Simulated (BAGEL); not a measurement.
**triplet ZnF2 at 3 levels**

Wanted: a comparison of 3 runs (ROHF/6-31G*, UHF/6-31G*, UHF/aug-cc-pVDZ) of triplet ZnF2. 

The results are computed with BAGEL 1.2.2.

10 further runs of the same task are left out: 4 that didn't finish, 6 set aside as unsound or not needed.

## 1. The system as given

The species is ZnF2 (3 atoms), meant as a triplet with charge 0. As SMILES of the parent species, `[F][Zn][F]`. The shape is that of a PBE0-D4/def2-TZVP optimisation. That shape belongs to the parent species and isn't relaxed for this state.

Bond lengths: F1–Zn2 1.732 Å, Zn2–F3 1.732 Å. Angles: F1–Zn2–F3 180.0°.

## 2. A single-point energy at ROHF/6-31G(d) (density fitting with qzvpp-jkfit, spherical functions) (run 1)

hf.json

```json
{ "bagel": [

{
  "title": "molecule",
  "basis": "6-31gs.json",
  "df_basis": "qzvpp-jkfit",
  "angstrom": true,
  "geometry": [
    { "atom": "F", "xyz": [   -1.404900,    0.723100,   -0.697400 ] },
    { "atom": "Zn", "xyz": [   -0.003700,   -0.021800,   -0.004500 ] },
    { "atom": "F", "xyz": [    1.397700,   -0.766100,    0.688700 ] }
  ]
},
{
  "title": "rohf",
  "nopen": 2
},
{
  "title": "print",
  "file": "orbitals.molden",
  "orbitals": true
}

]}
```

The basis set 6-31G* is read from a file made from the Basis Set Exchange's data (not shown).

Run with:

```bash
BAGEL_NUM_THREADS=1 BAGEL hf.json > hf.out
```

What it wrote:

```text
* using 1 threads per process

  ===============================================================
  ===============================================================

  *** Geometry ***

  { "atom" : "F", "xyz" : [     -2.654876,      1.366461,     -1.317895 ] },
  { "atom" : "Zn", "xyz" : [     -0.006992,     -0.041196,     -0.008504 ] },
  { "atom" : "F", "xyz" : [      2.641270,     -1.447719,      1.301454 ] },

  Number of auxiliary basis functions:      418

  Since a DF basis is specified, we compute 2- and 3-index integrals:
    o Being stored without compression. Storage requirement is 0.013 GB

  Number of basis functions:       62
  Number of electrons      :       48

    * METHOD: MOLECULE                             0.16

  *** Open-shell HF ***

  === Nuclear Repulsion ===
   177.4023422763

      * DIIS with orbital gradients will be used.

  === ROHF iteration (6-31gs.json) ===
      0      -1975.83288250          0.06049314           0.08
      1      -1975.91483042          0.05485078           0.07
      2      -1975.94248129          0.05243828           0.07
      3      -1976.11153491          0.00315628           0.07
      4      -1976.11142780          0.00074939           0.08
      5      -1976.11149389          0.00038154           0.07
      6      -1976.11156506          0.00040192           0.08
      7      -1976.11160870          0.00039802           0.08
      8      -1976.11159948          0.00031853           0.08
      9      -1976.11155720          0.00038737           0.07
[... 27 lines of this table left out ...]
     37      -1976.11319745          0.00000003           0.08
     38      -1976.11319747          0.00000002           0.08
     39      -1976.11319746          0.00000001           0.08
     40      -1976.11319747          0.00000001           0.08
    * SCF iteration converged.

    * S^2 (ROHF) is 2.0000

    * Permanent dipole moment:
           (   -0.000230,    -0.000953,    -0.000420) a.u.

    * METHOD: ROHF                                 3.26

    * METHOD: PRINT                                0.01

  ===============================================================
```

It took 3.6 s on 1 thread of Arm Neoverse V1, shared host.

## 3. The energy at UHF/6-31G(d) (density fitting with qzvpp-jkfit, spherical functions) (run 2)

job.json

```json
{ "bagel" : [

{
  "title" : "molecule",
  "basis" : "6-31gs.json",
  "df_basis" : "qzvpp-jkfit",
  "angstrom" : "true",
  "geometry" : [
    { "atom" : "F", "xyz" : [   -1.404900,    0.723100,   -0.697400 ] },
    { "atom" : "Zn", "xyz" : [   -0.003700,   -0.021800,   -0.004500 ] },
    { "atom" : "F", "xyz" : [    1.397700,   -0.766100,    0.688700 ] }
  ]
},
{ "title" : "uhf", "nopen" : 2 },
{ "title" : "print", "file" : "orbitals.molden", "orbitals" : "true" }

]}
```

The basis set 6-31G* is read from a file made from the Basis Set Exchange's data (not shown).

Run with:

```bash
BAGEL_NUM_THREADS=1 BAGEL job.json > job.out
```

What it wrote:

```text
* using 1 threads per process

  ===============================================================
  ===============================================================

  *** Geometry ***

  { "atom" : "F", "xyz" : [     -2.654876,      1.366461,     -1.317895 ] },
  { "atom" : "Zn", "xyz" : [     -0.006992,     -0.041196,     -0.008504 ] },
  { "atom" : "F", "xyz" : [      2.641270,     -1.447719,      1.301454 ] },

  Number of auxiliary basis functions:      418

  Since a DF basis is specified, we compute 2- and 3-index integrals:
    o Being stored without compression. Storage requirement is 0.013 GB

  Number of basis functions:       62
  Number of electrons      :       48

    * METHOD: MOLECULE                             0.17

  *** Open-shell HF ***

  === Nuclear Repulsion ===
   177.4023422763

      * DIIS with orbital gradients will be used.

  === UHF iteration (6-31gs.json) ===
      0      -1975.83288250          0.06049314           0.09
      1      -1975.92848755          0.05388169           0.08
      2      -1975.97021315          0.04968669           0.08
      3      -1976.12121577          0.00295987           0.07
      4      -1976.12213503          0.00066466           0.07
      5      -1976.12239290          0.00025140           0.07
      6      -1976.12245608          0.00016682           0.08
      7      -1976.12247470          0.00014774           0.07
      8      -1976.12250084          0.00010618           0.08
      9      -1976.12251816          0.00012990           0.07
[... 23 lines of this table left out ...]
     33      -1976.12263637          0.00000001           0.08
     34      -1976.12263637          0.00000001           0.07
     35      -1976.12263637          0.00000001           0.07
     36      -1976.12263637          0.00000001           0.07
    * SCF iteration converged.

    * S^2 (UHF) is 2.0175

    * Permanent dipole moment:
           (   -0.000195,    -0.000939,    -0.000393) a.u.

    * METHOD: UHF                                  2.97

    * METHOD: PRINT                                0.01

  ===============================================================
```

Run time: 3.3 s. Hardware: 1 thread of Arm Neoverse V1, shared host.

## 4. A single-point energy at UHF/aug-cc-pVDZ (density fitting with qzvpp-jkfit) (run 3)

hf.json

```json
{ "bagel": [

{
  "title": "molecule",
  "basis": "aug-cc-pvdz.json",
  "df_basis": "qzvpp-jkfit",
  "angstrom": true,
  "geometry": [
    { "atom": "F", "xyz": [      -1.404900,       0.723100,      -0.697400 ] },
    { "atom": "Zn", "xyz": [      -0.003700,      -0.021800,      -0.004500 ] },
    { "atom": "F", "xyz": [       1.397700,      -0.766100,       0.688700 ] }
  ]
},

{ "title": "uhf", "nopen": 2 },

{ "title": "print", "file": "orbitals.molden", "orbitals": true }

]}
```

The basis set aug-cc-pVDZ is read from a file made from the Basis Set Exchange's data (not shown).

Run with:

```bash
BAGEL_NUM_THREADS=1 BAGEL hf.json > hf.out
```

What it wrote:

```text
* using 1 threads per process

  ===============================================================
  ===============================================================

  *** Geometry ***

  { "atom" : "F", "xyz" : [     -2.654876,      1.366461,     -1.317895 ] },
  { "atom" : "Zn", "xyz" : [     -0.006992,     -0.041196,     -0.008504 ] },
  { "atom" : "F", "xyz" : [      2.641270,     -1.447719,      1.301454 ] },

  Number of auxiliary basis functions:      418

  Since a DF basis is specified, we compute 2- and 3-index integrals:
    o Being stored without compression. Storage requirement is 0.037 GB

  Number of basis functions:      105
  Number of electrons      :       48

    * METHOD: MOLECULE                             0.27

  *** Open-shell HF ***

  === Nuclear Repulsion ===
   177.4023422763

      * DIIS with orbital gradients will be used.

  === UHF iteration (aug-cc-pvdz.json) ===
      0      -1976.09168387          0.04938755           0.15
      1      -1976.11596462          0.05561847           0.14
      2      -1976.04653245          0.06712881           0.14
      3      -1976.50547535          0.00435691           0.14
      4      -1976.50996298          0.00158352           0.14
      5      -1976.51080103          0.00060777           0.14
      6      -1976.51120421          0.00057604           0.14
      7      -1976.51163646          0.00052954           0.14
      8      -1976.51263178          0.00033265           0.14
      9      -1976.51329039          0.00013793           0.14
     10      -1976.51340732          0.00005739           0.14
     11      -1976.51341403          0.00008779           0.14
     12      -1976.51341638          0.00006008           0.14
     13      -1976.51341908          0.00000418           0.14
     14      -1976.51341917          0.00000127           0.15
     15      -1976.51341921          0.00000065           0.14
     16      -1976.51341922          0.00000032           0.14
     17      -1976.51341922          0.00000014           0.14
     18      -1976.51341922          0.00000008           0.14
     19      -1976.51341922          0.00000006           0.14
     20      -1976.51341922          0.00000004           0.14
     21      -1976.51341922          0.00000003           0.14
     22      -1976.51341922          0.00000001           0.14
     23      -1976.51341922          0.00000001           0.15
    * SCF iteration converged.

    * S^2 (UHF) is 2.0148

    * Permanent dipole moment:
           (   -0.000220,    -0.000929,    -0.000407) a.u.

    * METHOD: UHF                                  3.73

    * METHOD: PRINT                                0.03

  ===============================================================
```

It took 4.2 s on 1 thread of Arm Neoverse V1, shared host; peak memory 0.12 GiB.

## 5. The series

```tsv
run	level	energy (Eh)	dipole moment (D)	⟨S²⟩	wall time
1	ROHF/6-31G* (density fitting with qzvpp-jkfit, spherical functions)	-1976.113197	0.00	2.000	3.6 s
2	UHF/6-31G* (density fitting with qzvpp-jkfit, spherical functions)	-1976.122636	0.00	2.018	3.3 s
3	UHF/aug-cc-pVDZ (density fitting with qzvpp-jkfit)	-1976.513419	0.00	2.015	4.2 s
```

## 6. What came out

```
            quantity           value
 run 3: total energy  -1976.51342 Eh
run 3: dipole moment          0.00 D
         run 3: ⟨S²⟩           2.015
```

What this shows: Over the runs the total energy spans 10.891 eV. All runs together took 11 s, the longest 4.2 s.
